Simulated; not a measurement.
**Zr2MnN3: one candidate structure**

Where does Zr2MnN3 go from the start given, ScCo3B2 type (P6/mmm, No. 191)?

Program: an electronic-structure code. Level of theory: DFT PBE, scalar-relativistic, plane waves, PAW. These are calculated values, not measurements.

## Step 1: Starting point

Symmetry: P6/mmm, No. 191, hexagonal system. The conventional cell has a = 4.989 Å, b = 4.989 Å, c = 3.038 Å, α = 90.00°, β = 90.00°, γ = 120.00°. Zr (site symmetry -6m2) is surrounded by 6 N at 2.09 Å. Around Mn (site symmetry 6/mmm) lie 6 Zr at 2.88 Å and 12 N at 2.92 Å and 2 Mn at 3.04 Å. N (site symmetry mmm) is surrounded by 4 Zr at 2.09 Å and 4 Mn at 2.92 Å.

Coordinates:

```
Zr Mn N
1.0
     4.98922    0.00000    0.00000
    -2.49461    4.32079    0.00000
     0.00000    0.00000    3.03803
Zr Mn N
2 1 3
Direct
  0.33333 0.66667 0.00000
  0.66667 0.33333 0.00000
  0.00000 0.00000 0.00000
  0.50000 0.00000 0.50000
  0.50000 0.50000 0.50000
  0.00000 0.50000 0.50000
```

## Step 2: Quick check of gap, pressure and forces

input.yaml

```yaml
crystal:
  lattice:
    - [4.9892203051, 0.0, 0.0]
    - [-2.4946101525, 4.3207915292, 0.0]
    - [0.0, 0.0, 3.0380254611]
  atoms:
    - { symbol: Zr, position: [0.3333333333, 0.6666666667, 0.0] }
    - { symbol: Zr, position: [0.6666666667, 0.3333333333, 0.0] }
    - { symbol: Mn, position: [0.0, 0.0, 0.0], spin: 4.0 }
    - { symbol: "N", position: [0.5, 0.0, 0.5] }
    - { symbol: "N", position: [0.5, 0.5, 0.5] }
    - { symbol: "N", position: [0.0, 0.5, 0.5] }
basis:
  ecutwfc: 420
kpoints:
  mp_grid: { grid: [6, 6, 6] }
hamiltonian:
  xc: pbe
scf:
  occupations: { method: gaussian, width: 0.1 }
  lower_state_search: "off"
output:
  forces: true
  stress: true
  eigenvalues: true
  populations: true
magnetization:
  spin_polarized: true
```

On the command line:

```sh
> dft run input.yaml --threads 1 --pin off --max-ram 2560MiB --backend cpu --events-out ev --progress --plain --runs-dir out
```

Standard output, shortened:

```text
[...]
SCF converged after 16 iterations
an eigenvalue changed by more than its tolerance at an iteration that met the thresholds in force, so the SCF went on 1 time: the last check found none over its tolerance
Magnetization: 4.0129 μB (29.0064 up, 24.9936 down)
Absolute magnetization: 4.1632 μB (∫|ρ↑−ρ↓|, with the PAW one-centre terms)
Spin contamination: 0.1337 ħ² per cell (⟨S²⟩ above its minimum at these occupations)
[...]
  atom   4  N      0.00000000    -0.00000000     0.00000000
  atom   5  N      0.00000000     0.00000000     0.00000000
  atom   6  N     -0.00000000    -0.00000000     0.00000000
[...]
--- Stress (GPa, compression-positive) ---
       69.044458       0.000000       0.000000
        0.000000      69.044458       0.000000
        0.000000       0.000000      15.871355
  P = ⅓ Tr σ = 51.3201 GPa (513.201 kbar)
--- Band table (eV; the first three rows and the last of 56) ---
[...]
--- Löwdin populations: 6 sites ---
  site symbol       q [e]    m [muB]
     0     Zr     11.3809    -0.0481
     1     Zr     11.3809    -0.0481
     2     Mn     14.2642     3.7792
     3      N      5.5746     0.1097
     4      N      5.5746     0.1097
     5      N      5.5746     0.1097
  spilling = 0.004638 (of n_electrons = 54.000000)
```

Wall time 16 s (1 thread of Arm Neoverse V1, shared host); peak memory 0.42 GiB.

By site:

```tsv
atom	moment in the atom's sphere (μB)	Löwdin electrons
Zr1	-0.02	11.38
Zr2	-0.02	11.38
Mn3	3.64	14.26
N4	0.09	5.57
N5	0.09	5.57
N6	0.09	5.57
```

The Löwdin counts miss 0.25 of the 54 electrons, which the atomic orbitals do not span, so they are no charges.

The probe gives pressure 51.3 GPa, largest force 0.00 eV/Å, gap on this mesh none (metal). Stress or forces are large, so a loose relaxation on a coarse mesh comes first.

## Step 3: Coarse relaxation

input.yaml: that of step 2 with these lines changed.

```diff
@@ -28 +28,6 @@
   spin_polarized: true
+relax:
+  adjacent_minimum: "off"
+  f_tol: 0.04
+  max_steps: 70
+  cell: { stress_tol: 0.4 }
```

On the command line:

```sh
> dft run input.yaml --threads 1 --pin off --max-ram 2560MiB --backend cpu --events-out ev --progress --plain --runs-dir out
```

Standard output:

```text
Warning: RAYON_NUM_THREADS=1 ignored (pool sized by the plan → 1); use --threads N
Engine: dft, aarch64-unknown-linux-gnu
Pseudopotentials: kind: paw
Pseudopotential: Zr, paw, valence charge 12, recommended cutoff 420 eV (normal), Zr.paw
Pseudopotential: Mn, paw, valence charge 15, recommended cutoff 420 eV (normal), Mn.paw
Pseudopotential: N, paw, valence charge 5, recommended cutoff 420 eV (normal), N.paw
Functional definition: PBE
  parameter kappa = 0.804
  parameter beta = 0.06672455060314922
  exchange = pbe_x(kappa = kappa, mu = beta*pi^2/3)
  correlation = pbe_c(beta = beta)
Crystal: 6 atoms, lattice volume = 65.492 Å³
Basis set: ecut = 420 eV, 1301 PW (Γ), exchange–correlation on 72×72×48 points (8 copies of the dense FFT grid, shifted against one another)
Bands: 35, of which v1, the nominal top of the filled ones, is band 27 counted from 1 (26 counted from 0)
Symmetry: 24 space group operations
Space group: P6/mmm (ITA 191), of the structure as read, at distance tolerance 4.0e-5 Å
Magnetic group: BNS 191.233 (UNI 1463), of the structure as read, at distance tolerance 4.0e-5 Å
k-points: 28 of 216
Non-local potential: Zr, projectors of the file, l = 0: 3, l = 1: 2, l = 2: 2, l = 3: 2
Non-local potential: Mn, projectors of the file, l = 0: 3, l = 1: 2, l = 2: 3, l = 3: 1
Non-local potential: N, projectors of the file, l = 0: 2, l = 1: 2, l = 2: 1
PAW form: soft (Blöchl's): semilocal exchange-correlation on the pseudo side does not see the compensation charge
PAW one-centre angular grid: Zr, 590 points (default); XC on 64 Gauss nodes
PAW one-centre angular grid: Mn, 590 points (default); XC on 64 Gauss nodes
PAW one-centre angular grid: N, 110 points (default); XC on 64 Gauss nodes
Initial density: superposition of atomic densities (chi_scale 0.1, normalization cell, long waves kept (reshape's long-wave potential 0.01 eV rms))
Starting moments: Σ|m| = 4 μB on 1 of 6 sites
Initial wavefunctions: pseudopotential atomic-orbital guess
Functional: x = pbe(κ = 0.804, μ = 0.2195149727645171), c = pbe(β = 0.06672455060314922)
SCF iter   1: F=—  HF=-13420.131415 eV  |F-HF|=—  |Δ(HF+E_count)|=         —  Δρ=5.55e-2 (↑5.55e-2 ↓4.01e-2)  dr2=4.76e0  dr2_m=1.20e-1  M=4.070 μB ∫|m|=4.208 μB  β_m=0.30  ethr=3.10e-3  ⟨swp⟩=5.2  Hψ=6884  notcnv=0  defer=5
preconditioner: auto → Kerker (q_TF=auto, 2.642 Å⁻¹)  [metal: Δε(μ)=0.033 eV  Ē_g=14.282 eV  σ=0.100 eV  W_gap=0.19  n_scr=26 (ndim 8)  ℏωp=29.7 eV  f_vac=0.000  D(μ)=3.79/eV (n_scr^D=32)]
spin=Collinear: Kerker preconditioning applied to the charge; magnetization (m = ρ↑ − ρ↓) channel mixes plain (no charge-response kernel on spin).
SCF iter   2: F=—  HF=-13419.438793 eV  |F-HF|=—  |Δ(HF+E_count)|=   6.93e-1  Δρ=2.89e-2 (↑2.89e-2 ↓2.73e-2)  dr2=2.37e0  dr2_m=1.13e-1  M=4.292 μB ∫|m|=4.433 μB  β_m=0.30  ethr=3.10e-3  ⟨swp⟩=2.6  Hψ=3400  notcnv=0  defer=102
SCF iter   3: F=—  HF=-13419.202387 eV  |F-HF|=—  |Δ(HF+E_count)|=   2.36e-1  Δρ=2.11e-2 (↑2.11e-2 ↓2.01e-2)  dr2=1.03e0  dr2_m=2.36e-2  M=4.135 μB ∫|m|=4.305 μB  β_m=0.30  ethr=3.10e-3  ⟨swp⟩=2.0  Hψ=2139  notcnv=0  defer=102
SCF iter   4: F=—  HF=-13418.975356 eV  |F-HF|=—  |Δ(HF+E_count)|=   2.27e-1  Δρ=1.15e-2 (↑9.13e-3 ↓1.15e-2)  dr2=3.35e-1  dr2_m=1.21e-2  M=4.155 μB ∫|m|=4.315 μB  β_m=0.30  ethr=1.91e-3  ⟨swp⟩=2.2  Hψ=3027  notcnv=0  defer=105
SCF iter   5: F=—  HF=-13418.892419 eV  |F-HF|=—  |Δ(HF+E_count)|=   8.29e-2  Δρ=7.38e-3 (↑6.84e-3 ↓7.38e-3)  dr2=2.00e-2  dr2_m=2.14e-2  M=4.100 μB ∫|m|=4.260 μB  β_m=0.30  ethr=6.20e-4  ⟨swp⟩=2.2  Hψ=3123  notcnv=0  defer=112
Mixer restart at iter 5: flushing history
spin-set hold released at iteration 5 (the charge has settled, or the pull on large starting moments outlasts its swing): the magnetisation degrees of freedom join the quasi-Newton model from the next iteration; the mixer history was flushed
SCF iter   6: F=—  HF=-13418.903885 eV  |F-HF|=—  |Δ(HF+E_count)|=   1.15e-2  Δρ=8.94e-3 (↑5.03e-3 ↓8.94e-3)  dr2=1.52e-2  dr2_m=2.43e-2  M=4.050 μB ∫|m|=4.218 μB  β_m=0.65  ethr=3.70e-5  ⟨swp⟩=1.2  Hψ=2050  notcnv=0  defer=110
SCF iter   7: F=—  HF=-13418.922382 eV  |F-HF|=—  |Δ(HF+E_count)|=   1.85e-2  Δρ=5.15e-3 (↑5.00e-3 ↓5.15e-3)  dr2=7.38e-3  dr2_m=1.20e-2  M=4.060 μB ∫|m|=4.224 μB  β_m=0.58  ethr=2.82e-5  ⟨swp⟩=2.0  Hψ=3412  notcnv=0  defer=110
SCF iter   8: F=—  HF=-13418.939941 eV  |F-HF|=—  |Δ(HF+E_count)|=   1.76e-2  Δρ=6.59e-3 (↑1.31e-3 ↓6.59e-3)  dr2=4.16e-2  dr2_m=6.36e-3  M=3.963 μB ∫|m|=4.132 μB  β_m=0.80  ethr=1.37e-5  ⟨swp⟩=2.0  Hψ=3828  notcnv=0  defer=110
SCF iter   9: F=—  HF=-13418.939531 eV  |F-HF|=—  |Δ(HF+E_count)|=   4.10e-4  Δρ=1.52e-3 (↑7.38e-4 ↓1.52e-3)  dr2=1.58e-3  dr2_m=6.46e-4  M=4.000 μB ∫|m|=4.156 μB  β_m=0.89  ethr=1.37e-5  ⟨swp⟩=2.0  Hψ=3376  notcnv=0  defer=110
SCF iter  10: F=—  HF=-13418.939806 eV  |F-HF|=—  |Δ(HF+E_count)|=   2.75e-4  Δρ=3.05e-4 (↑3.05e-4 ↓1.84e-4)  dr2=1.41e-4  dr2_m=9.63e-6  M=4.009 μB ∫|m|=4.159 μB  β_m=0.87  ethr=2.92e-6  ⟨swp⟩=2.0  Hψ=2917  notcnv=0  defer=110
SCF iter  11: F=—  HF=-13418.939790 eV  |F-HF|=—  |Δ(HF+E_count)|=   1.54e-5  Δρ=1.18e-4 (↑8.06e-5 ↓1.18e-4)  dr2=3.20e-5  dr2_m=8.61e-7  M=4.009 μB ∫|m|=4.158 μB  β_m=0.87  ethr=2.62e-7  ⟨swp⟩=2.0  Hψ=2717  notcnv=0  defer=110
SCF iter  12: F=—  HF=-13418.939771 eV  |F-HF|=—  |Δ(HF+E_count)|=   1.94e-5  Δρ=1.21e-4 (↑5.56e-5 ↓1.21e-4)  dr2=2.85e-5  dr2_m=9.36e-7  M=4.010 μB ∫|m|=4.160 μB  β_m=0.94  ethr=5.92e-8  ⟨swp⟩=2.0  Hψ=2933  notcnv=0  defer=110
SCF iter  13: F=—  HF=-13418.939769 eV  |F-HF|=—  |Δ(HF+E_count)|=   1.77e-6  Δρ=3.80e-5 (↑1.20e-5 ↓3.80e-5)  dr2=1.20e-6  dr2_m=3.08e-7  M=4.012 μB ∫|m|=4.162 μB  β_m=0.97  ethr=5.27e-8  ⟨swp⟩=1.3  Hψ=1849  notcnv=0  defer=110
SCF iter  14: F=—  HF=-13418.939769 eV  |F-HF|=—  |Δ(HF+E_count)|=   2.13e-7  Δρ=1.86e-5 (↑1.32e-5 ↓1.86e-5)  dr2=5.29e-7  dr2_m=5.40e-8  M=4.013 μB ∫|m|=4.163 μB  β_m=0.98  ethr=2.22e-9  ⟨swp⟩=2.0  Hψ=2903  notcnv=0  defer=110
iter 15 did not close the SCF: its close was put off until two iterations running show no level that it waits for move by more than its bar (scf_convergence_deferred on its scf_iter line)
SCF iter  15: F=-13418.939769 eV  HF=-13418.939769 eV  |F-HF|=2.30e-8  |Δ(HF+E_count)|=   4.23e-9  Δρ=6.46e-6 (↑4.27e-6 ↓6.46e-6)  dr2=3.27e-8  dr2_m=1.20e-8  M=4.013 μB ∫|m|=4.163 μB  β_m=0.99  ethr=1.85e-10  ⟨swp⟩=8.0  Hψ=7226  notcnv=0
iter 16 did not close the SCF: its close was put off until two iterations running show no level that it waits for move by more than its bar (scf_convergence_deferred on its scf_iter line)
SCF iter  16: F=-13418.939769 eV  HF=-13418.939769 eV  |F-HF|=8.73e-11  |Δ(HF+E_count)|=   7.47e-9  Δρ=1.23e-6 (↑1.23e-6 ↓9.44e-7)  dr2=5.32e-10  dr2_m=6.49e-10  M=4.013 μB ∫|m|=4.163 μB  β_m=1.00  ethr=6.05e-11  ⟨swp⟩=2.0  Hψ=5328  notcnv=0
SCF iter  17: F=-13418.939769 eV  HF=-13418.939769 eV  |F-HF|=5.91e-10  |Δ(HF+E_count)|=  6.55e-10  Δρ=5.54e-7 (↑4.52e-7 ↓5.54e-7)  dr2=6.27e-10  dr2_m=3.37e-11  M=4.013 μB ∫|m|=4.163 μB  ethr=1.00e-12  ⟨swp⟩=1.0  Hψ=5251  notcnv=0
SCF 1 converged in 17 iterations: F = -13418.939769 eV  dr2 = 6.27e-10
relax step   1: F+E_penalty+E_count = -13418.93976942 eV  Δ(F+E_penalty+E_count) = +0.000e0 eV  max|allowed force component| = 9.059e-18 eV/Å  Δτ_max = 0.0000 Å  P = +51.320 GPa  Ω = 65.492 Å³  (17 SCF iters, dr2 threshold 1.00e-7 eV, accepted)
[... from here on, the SCF cycles and remarks between the steps are left out ...]
relax step   2: F+E_penalty+E_count = -13421.06762218 eV  Δ(F+E_penalty+E_count) = -2.128e0 eV  max|allowed force component| = 4.626e-18 eV/Å  Δτ_max = 0.0000 Å  P = +24.609 GPa  Ω = 71.878 Å³  energy of the carried Pulay correction = -1.901e-2 eV  (11 SCF iters, dr2 threshold 6.00e-7 eV, accepted)
relax step   3: F+E_penalty+E_count = -13422.19189078 eV  Δ(F+E_penalty+E_count) = -1.124e0 eV  max|allowed force component| = 5.590e-18 eV/Å  Δτ_max = 0.0000 Å  P = +9.704 GPa  Ω = 77.294 Å³  energy of the carried Pulay correction = -3.409e-2 eV  (9 SCF iters, dr2 threshold 6.00e-7 eV, accepted)
relax step   4: F+E_penalty+E_count = -13422.44399741 eV  Δ(F+E_penalty+E_count) = -2.521e-1 eV  max|allowed force component| = 9.252e-18 eV/Å  Δτ_max = 0.0000 Å  P = +1.469 GPa  Ω = 81.167 Å³  energy of the carried Pulay correction = -4.430e-2 eV  (8 SCF iters, dr2 threshold 6.00e-7 eV, accepted)
relax step   5: F+E_penalty+E_count = -13422.44645494 eV  Δ(F+E_penalty+E_count) = -2.458e-3 eV  max|allowed force component| = 1.099e-17 eV/Å  Δτ_max = 0.0000 Å  P = +0.340 GPa  Ω = 81.555 Å³  energy of the carried Pulay correction = -4.522e-2 eV  (7 SCF iters, dr2 threshold 6.00e-7 eV, accepted)
relax step   6: F+E_penalty+E_count = -13422.44632698 eV  Δ(F+E_penalty+E_count) = +1.280e-4 eV  max|allowed force component| = 2.178e-17 eV/Å  Δτ_max = 0.0000 Å  P = +0.005 GPa  Ω = 81.678 Å³  energy of the carried Pulay correction = -4.551e-2 eV  (5 SCF iters, dr2 threshold 6.00e-7 eV, accepted)
relax step   7: F+E_penalty+E_count = -13422.64295596 eV  Δ(F+E_penalty+E_count) = -1.966e-1 eV  max|allowed force component| = 1.369e-17 eV/Å  Δτ_max = 0.0000 Å  P = +2.521 GPa  Ω = 81.678 Å³  stress off target by 3.47e0 GPa  SCF on the basis re-selected at this cell (its energy is not comparable with the rows above)  (8 SCF iters)
relax step   8: F+E_penalty+E_count = -13422.65522275 eV  Δ(F+E_penalty+E_count) = -1.227e-2 eV  max|allowed force component| = 1.503e-17 eV/Å  Δτ_max = 0.0000 Å  P = +0.355 GPa  Ω = 82.853 Å³  energy of the carried Pulay correction = -2.647e-3 eV  (6 SCF iters, dr2 threshold 6.00e-7 eV, accepted)
relax step   9: F+E_penalty+E_count = -13422.65501648 eV  Δ(F+E_penalty+E_count) = +2.063e-4 eV  max|allowed force component| = 7.710e-18 eV/Å  Δτ_max = 0.0000 Å  P = -0.006 GPa  Ω = 83.047 Å³  energy of the carried Pulay correction = -3.111e-3 eV  (5 SCF iters, dr2 threshold 4.93e-7 eV, accepted)
relax step  10: F+E_penalty+E_count = -13422.65840898 eV  Δ(F+E_penalty+E_count) = -3.392e-3 eV  max|allowed force component| = 1.137e-17 eV/Å  Δτ_max = 0.0000 Å  P = -0.004 GPa  Ω = 83.047 Å³  stress off target by 2.43e-2 GPa  SCF on the basis re-selected at this cell (its energy is not comparable with the rows above)  (5 SCF iters)
basis re-selected at this cell: Δ(F+E_penalty+E_count) = -3.392e-3 eV, ΔP = +0.002 GPa vs the last step (what re-selecting the basis moved, of the pressure what is left beyond the Pulay correction that the steps carried, after the strain that the cell walked since its last selection, with what the two solves' SCF thresholds leave and, on support functions, any second-order correction that the steps lacked; it is no measure of the basis error at this ecutwfc). This SCF's stress stands 2.43e-2 GPa from its target on what of the cell is left free (relax.cell.stress_tol is 4.00e-1 GPa) and its largest allowed force component is 1.14e-17 eV/Å (relax.f_tol is 4.00e-2 eV/Å): within both
SCF converged after 5 iterations
Magnetization: 4.5788 μB (29.2894 up, 24.7106 down)
Absolute magnetization: 4.6725 μB (∫|ρ↑−ρ↓|, with the PAW one-centre terms)
Spin contamination: 0.0716 ħ² per cell (⟨S²⟩ above its minimum at these occupations)
Per-site moments (μB) at R_I (Å): [(-0.011307792276303179, 0.9108884325092439), (-0.011307792276303063, 0.9108884325092442), (4.15389273337081, 1.2106431753088156), (0.08160017257007132, 0.9108884325092439), (0.08160017257007085, 0.9108884325092442), (0.08160017257007086, 0.9108884325092442)]
Free energy (F): -13422.658409 eV
Harris-Foulkes:  -13422.658409 eV  (|F-HF|=5.15e-10)
Internal energy: -13422.654099 eV  (E = F + TS)
E sigma→0 (E₀):  -13422.656254 eV
Entropy (-TS):   -0.004310 eV (-0.718 meV/atom)
Fermi energy:    12.405375 eV
--- Per-component energies (eV) ---
  E_band       = -440.539400
  E_kinetic    = 1360.058916
  E_local      = -3978.788821  (includes V_loc(G=0)·N_el)
  E_nonlocal   = 544.976867
  E_hartree    = 1457.423932
  E_xc         = -616.494849
  E_vxc        = -755.274788  (∫ρ·V_xc dr)
  E_paw        = -7595.322896  (= ΣΔE_a)
  E_vpaw       = -526.362650  (= ΣTr[D̂ρ^β])
  E_aug_tail   = 0.000318  (compensation charges beyond the density's cutoff)
  E_ewald      = -4594.507565
  E_smearing   = -0.004310  (= −TS)
  E_closure    = 0.000000  (closes the sum)
  Σ components = -13422.658409   (vs F -13422.658409, Δ=0.00e0)
--- Forces (eV/Å), atoms counted from 1 ---
  atom   1  Zr    -0.00000000     0.00000000     0.00000000
  atom   2  Zr     0.00000000    -0.00000000     0.00000000
  atom   3  Mn    -0.00000000    -0.00000000     0.00000000
  atom   4  N     -0.00000000     0.00000000     0.00000000
  atom   5  N     -0.00000000     0.00000000     0.00000000
  atom   6  N     -0.00000000     0.00000000     0.00000000
  max |Σ_I F_I| component: 3.47e-18 eV/Å
--- Stress (GPa, compression-positive) ---
        0.005420      -0.000000       0.000000
       -0.000000       0.005420       0.000000
        0.000000       0.000000      -0.024300
  P = ⅓ Tr σ = -0.0045 GPa (-0.045 kbar)
--- Band table (eV; the first three rows and the last of 56) ---
  k-point 0 ↑: bands = ["-69.2674", "-38.1668", "-38.1668", "-37.7213", "-35.9958", "-35.9329", "-14.4460", "-14.4460", "-13.9989", "-13.9989", "-13.4979", "-13.3894", "-2.1589", "-0.2149", "-0.2149", "6.4697", "7.9232", "7.9232", "8.8378", "9.3030", "9.3030", "9.4516", "9.6578", "9.6578", "9.9582", "9.9582", "11.2000", "11.2000", "11.7788", "11.8326", "12.7519", "15.1598", "15.1598", "16.3655", "16.5794"]
[... 3 lines left out ...]
--- Relaxed structure (8 steps of the walk, 8 accepted, 2 SCFs on fresh bases) ---
  F+E_penalty+E_count = -13422.65840898 eV   max|allowed force component| = 1.137e-17 eV/Å   (the final SCF, on the basis selected at the relaxed cell)
  cell:  # Å, volume = 83.0466 Å³
    - [5.716095371906806, -3.307315121925054e-11, 0.0]
    - [-2.8580476859247606, 4.950283802542489, 0.0]
    - [0.0, 0.0, 2.9348925462031894]
  atoms:
    - { symbol: Zr, position: [0.33333333333333337, 0.6666666666666669, 0.0] }
    - { symbol: Zr, position: [0.6666666666666667, 0.33333333333333337, 0.0] }
    - { symbol: Mn, position: [-8.582566267682492e-35, -9.127274838500993e-35, 0.0] }
    - { symbol: N, position: [0.5000000000000001, -4.0389678347315804e-28, 0.5000000000000001] }
    - { symbol: N, position: [0.5, 0.5000000000000001, 0.5000000000000001] }
    - { symbol: N, position: [2.7755575615628914e-17, 0.5000000000000001, 0.5000000000000001] }
--- Löwdin populations: 6 sites ---
  site symbol       q [e]    m [muB]
     0     Zr     11.1353    -0.0229
     1     Zr     11.1353    -0.0229
     2     Mn     14.2332     4.3328
     3      N      5.7404     0.0943
     4      N      5.7404     0.0943
     5      N      5.7404     0.0943
  spilling = 0.005093 (of n_electrons = 54.000000)
```

It took 1.9 min on 1 thread of Arm Neoverse V1, shared host; peak memory 0.45 GiB.

Step by step:

| step | E - E(step 1) (eV/cell) | largest force component (eV/Å) | pressure (GPa) | volume (Å³) |
| --- | --- | --- | --- | --- |
| 1 | 0.0000 | 0.0000 | 51.32 | 65.49 |
| 2 | -2.1279 | 0.0000 | 24.61 | 71.88 |
| 3 | -3.2521 | 0.0000 | 9.70 | 77.29 |
| 4 | -3.5042 | 0.0000 | 1.47 | 81.17 |
| 5 | -3.5067 | 0.0000 | 0.34 | 81.55 |
| 6 | -3.5066 | 0.0000 | 0.00 | 81.68 |
| 7 | -3.7032 | 0.0000 | 2.52 | 81.68 |
| 8 | -3.7155 | 0.0000 | 0.35 | 82.85 |
| 9 | -3.7152 | 0.0000 | -0.01 | 83.05 |
| 10 | -3.7186 | 0.0000 | 0.00 | 83.05 |

Step 1 is the start. Steps 7, 10 each repeat the geometry before them on a plane-wave basis chosen anew, so the energy can jump there without any move.

|  | before | after | change |
| --- | --- | --- | --- |
| a (Å) | 4.989 | 5.716 | +14.6 % |
| b (Å) | 4.989 | 5.716 | +14.6 % |
| c (Å) | 3.038 | 2.935 | -3.4 % |
| volume (Å³/atom) | 10.92 | 13.84 | +26.8 % |
| shortest distance (Å) | 2.093 | 2.208 | +5.5 % |
| space group (0.01 Å) | P6/mmm | P6/mmm | same |

Forces and stress were held to the start's 24 operations: a distortion of lower symmetry was not tested.

By site:

```tsv
atom	moment in the atom's sphere (μB)	Löwdin electrons
Zr1	-0.01	11.14
Zr2	-0.01	11.14
Mn3	4.15	14.23
N4	0.08	5.74
N5	0.08	5.74
N6	0.08	5.74
```

The Löwdin counts miss 0.28 of the 54 electrons, which the atomic orbitals do not span, so they are no charges.

[end of part 1 of 3]
